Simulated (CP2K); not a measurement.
**C2H8AlP (AlMe2(PH2)) at PM6**

Aim: the energy change on altering one bond length of C2H8AlP (AlMe2(PH2)) at PM6, from 2 runs. 

The calculation is run with CP2K 2026.2.

6 further runs of the same task are left out: 3 that didn't finish, 3 set aside as unsound or not needed.

### 1 The molecule

The species is C2H8AlP (12 atoms), meant as a singlet with charge 0. As SMILES, `[CH3][Al]([CH3])[PH2]`. The shape comes from GFN2-xTB, which is rough for such elements, and wasn't checked as a minimum.

Bond lengths: Al1–C2 1.998 Å, Al1–C6 1.991 Å, Al1–P10 2.341 Å, C2–H3 1.097 Å, C2–H4 1.095 Å, C2–H5 1.097 Å, C6–H7 1.095 Å, C6–H8 1.095 Å, C6–H9 1.097 Å, P10–H11 1.397 Å, P10–H12 1.397 Å. Some angles: C2–Al1–C6 122.6°, C2–Al1–P10 118.9°, C6–Al1–P10 118.4°, Al1–C2–H3 112.2°, Al1–C2–H4 111.2°, Al1–C2–H5 113.7°, Al1–C6–H7 112.6°, Al1–C6–H8 112.3°, Al1–C6–H9 112.0°, Al1–P10–H11 89.8°.

### 2 The energy at PM6

gas.inp

```
&FORCE_EVAL
    METHOD QS
    &DFT
        ! Quickstep
        &QS
            METHOD PM6
            EPS_DEFAULT 1.0E-10
            &SE
                &COULOMB
                    CUTOFF [angstrom] 50
                    RC_RANGE [angstrom] 0
                &END COULOMB
                &EXCHANGE
                    CUTOFF [angstrom] 50
                    RC_RANGE [angstrom] 0
                &END EXCHANGE
            &END SE
        &END QS
        &POISSON
            PERIODIC NONE
            POISSON_SOLVER ANALYTIC
        &END POISSON
        ! SCF settings
        &SCF
            SCF_GUESS ATOMIC
            EPS_SCF 1.0E-06
            MAX_SCF 80
            ADDED_MOS 4
            &DIAGONALIZATION
                ALGORITHM STANDARD
            &END DIAGONALIZATION
            &MIXING
                METHOD DIRECT_P_MIXING
                ALPHA 0.4
            &END MIXING
        &END SCF
        &PRINT
            &MOMENTS
                PERIODIC F
                REFERENCE COM
                MAX_MOMENT 1
            &END MOMENTS
            &MO ON
                ENERGIES T
                OCCUPATION_NUMBERS T
                NDIGITS 6
                &EACH
                    QS_SCF 0
                &END EACH
                ADD_LAST NUMERIC
            &END MO
            &HIRSHFELD OFF
            &END HIRSHFELD
        &END PRINT
    &END DFT
    ! structure
    &SUBSYS
        &CELL
            ABC 20.5 21 18.2
            PERIODIC NONE
        &END CELL
        &COORD
            Al    -0.216020    -0.052820     0.033720
            C      1.780790    -0.122210     0.017900
            H      2.202420    -0.167080     1.029360
            H      2.205230     0.772930    -0.449170
            H      2.187760    -0.987160    -0.519920
            C     -1.230290     1.660680     0.033080
            H     -1.080010     2.238190    -0.885090
            H     -0.933060     2.319840     0.855530
            H     -2.310940     1.498880     0.130280
            P     -1.419360    -2.061120     0.041870
            H     -0.757740    -2.455890    -1.123340
            H     -0.428790    -2.644220     0.835770
        &END COORD
        &TOPOLOGY
            &CENTER_COORDINATES
            &END CENTER_COORDINATES
        &END TOPOLOGY
    &END SUBSYS
&END FORCE_EVAL

&GLOBAL
    PROJECT gas
    RUN_TYPE ENERGY
    PRINT_LEVEL MEDIUM
&END GLOBAL
```

Launch:

```console
$ OMP_NUM_THREADS=1 cp2k.psmp gas.inp > gas.out
```

Log:

```text
CP2K| version string:                                       CP2K version 2026.2
[...]
 GLOBAL| Method name                                                        CP2K
[...]
 GLOBAL| Run type                                                         ENERGY
[...]
                             - Atoms:                                         12
[...]
                             - Spherical basis functions:                     34
[...]
 Number of electrons:                                                         24
[...]
     1 P_Mix/Diag. 0.40E+00    0.0     0.80880852       -13.2158972726 -1.32E+01
[...]
    15 DIIS/Diag.  0.11E-06    0.0     0.00000037       -20.1221918980 -6.68E-12
  *** SCF run converged in    15 steps ***
  Core-core repulsion energy [eV]:                           1248.08386486211953
  Core Hamiltonian energy [eV]:                              -887.57188413937990
  Two-electron integral energy [eV]:                        -1816.12933698729898
  Electronic energy [eV]:                                   -1795.63655263302917
  Total energy [eV]:                                         -547.55268777090987
  Atomic reference energy [eV]:                               547.72865288387243
  Heat of formation [kcal/mol]:                                 4.05785222572342
[...]
 SE_DIPOLE| Moment [Debye]         -2.27995326      -0.61632713       0.29677211
 SE_DIPOLE| Derivative [a.u.]       0.00000000       0.00000000       0.00000000
 ENERGY| Total FORCE_EVAL ( QS ) energy [hartree]            -20.122191897968570
[...]
```

It took 1.1 s on 1 thread of Intel Xeon 6975P-C (Granite Rapids), shared host; peak memory 0.18 GiB.

### 3 The distorted shape, same level

mol.inp

```
&GLOBAL
  PROJECT_NAME mol
  RUN_TYPE ENERGY
  PRINT_LEVEL MEDIUM
&END GLOBAL

&FORCE_EVAL
  METHOD QS
  &DFT
    # Quickstep
    &QS
      METHOD PM6
      EPS_DEFAULT 1.0E-10
      &SE
        &COULOMB
          CUTOFF [angstrom] 50
          RC_RANGE [angstrom] 0
        &END COULOMB
        &EXCHANGE
          CUTOFF [angstrom] 50
          RC_RANGE [angstrom] 0
        &END EXCHANGE
      &END SE
    &END QS
    &POISSON
      PERIODIC NONE
      POISSON_SOLVER ANALYTIC
    &END POISSON
    &SCF
      SCF_GUESS ATOMIC
      EPS_SCF 1.0E-06
      MAX_SCF 80
      ADDED_MOS 4
      &DIAGONALIZATION
        ALGORITHM STANDARD
      &END DIAGONALIZATION
      &MIXING
        METHOD DIRECT_P_MIXING
        ALPHA 0.4
      &END MIXING
    &END SCF
    # extra output
    &PRINT
      &MOMENTS
        PERIODIC F
        REFERENCE COM
        MAX_MOMENT 1
      &END MOMENTS
      &MO ON
        ENERGIES T
        OCCUPATION_NUMBERS T
        NDIGITS 6
        &EACH
          QS_SCF 0
        &END EACH
        ADD_LAST NUMERIC
      &END MO
      &HIRSHFELD OFF
      &END HIRSHFELD
    &END PRINT
  &END DFT
  # structure
  &SUBSYS
    &CELL
      ABC 20.8 21 18.8
      PERIODIC NONE
    &END CELL
    &COORD
      Al    -0.469005    -0.025897    -0.573172
      C      1.527805    -0.095287    -0.588992
      H      2.202420    -0.167080     1.029360
      H      1.952245     0.799853    -1.056062
      H      1.934775    -0.960237    -1.126812
      C     -1.483275     1.687603    -0.573812
      H     -1.332995     2.265113    -1.491982
      H     -1.186045     2.346763     0.248638
      H     -2.563925     1.525803    -0.476612
      P     -1.672345    -2.034197    -0.565022
      H     -1.010725    -2.428967    -1.730232
      H     -0.681775    -2.617297     0.228878
    &END COORD
    &TOPOLOGY
      &CENTER_COORDINATES
      &END CENTER_COORDINATES
    &END TOPOLOGY
  &END SUBSYS
&END FORCE_EVAL
```

Launch:

```console
$ OMP_NUM_THREADS=1 cp2k.psmp mol.inp > mol.out
```

Log:

```text
CP2K| version string:                                       CP2K version 2026.2
[...]
 GLOBAL| Method name                                                        CP2K
[...]
 GLOBAL| Run type                                                         ENERGY
[...]
                             - Atoms:                                         12
[...]
                             - Spherical basis functions:                     34
[...]
 Number of electrons:                                                         24
[...]
     1 P_Mix/Diag. 0.40E+00    0.0     0.80860144       -13.3903894567 -1.34E+01
[...]
    16 DIIS/Diag.  0.29E-06    0.0     0.00000091       -20.0075825305 -1.53E-11
  *** SCF run converged in    16 steps ***
  Core-core repulsion energy [eV]:                           1225.09580595409807
  Core Hamiltonian energy [eV]:                              -879.81387630157838
  Two-electron integral energy [eV]:                        -1779.43187586584872
  Electronic energy [eV]:                                   -1769.52981423450274
  Total energy [eV]:                                         -544.43400828040467
  Atomic reference energy [eV]:                               547.72865288387243
  Heat of formation [kcal/mol]:                                75.97631548696583
[...]
 SE_DIPOLE| Moment [Debye]         -2.65903314      -0.60461842      -0.10105176
 SE_DIPOLE| Derivative [a.u.]       0.00000000       0.00000000       0.00000000
 ENERGY| Total FORCE_EVAL ( QS ) energy [hartree]            -20.007582530545541
[...]
```

It took 1.1 s on 1 thread of Intel Xeon 6975P-C (Granite Rapids), shared host; peak memory 0.19 GiB.

### 4 Summary of results

Level: PM6.

| quantity | value |
| --- | --- |
| first shape: total energy | -20.12219 Eh |
| first shape: dipole moment | 2.38 D |
| first shape: HOMO energy | -9.43 eV |
| first shape: LUMO energy | 1.25 eV |
| first shape: HOMO–LUMO gap | 10.68 eV |
| first shape: heat of formation | 4.1 kcal/mol |
| distorted shape: total energy | -20.00758 Eh |
| distorted shape: dipole moment | 2.73 D |
| distorted shape: HOMO energy | -9.32 eV |
| distorted shape: LUMO energy | 1.00 eV |
| distorted shape: HOMO–LUMO gap | 10.32 eV |
| distorted shape: heat of formation | 76.0 kcal/mol |
| energy change with the C2–H3 bond stretched from 1.097 to 1.755 Å | 3.119 eV |

**Reading.** One bond (distorted shape) is far stretched, which a spin-restricted single reference describes badly. With the C2–H3 bond stretched from 1.097 to 1.755 Å the energy rises by 3.12 eV (72 kcal/mol). The first shape isn't relaxed at this level, so the change isn't measured from a minimum. A restricted reference can't describe the breaking bond well at this length.
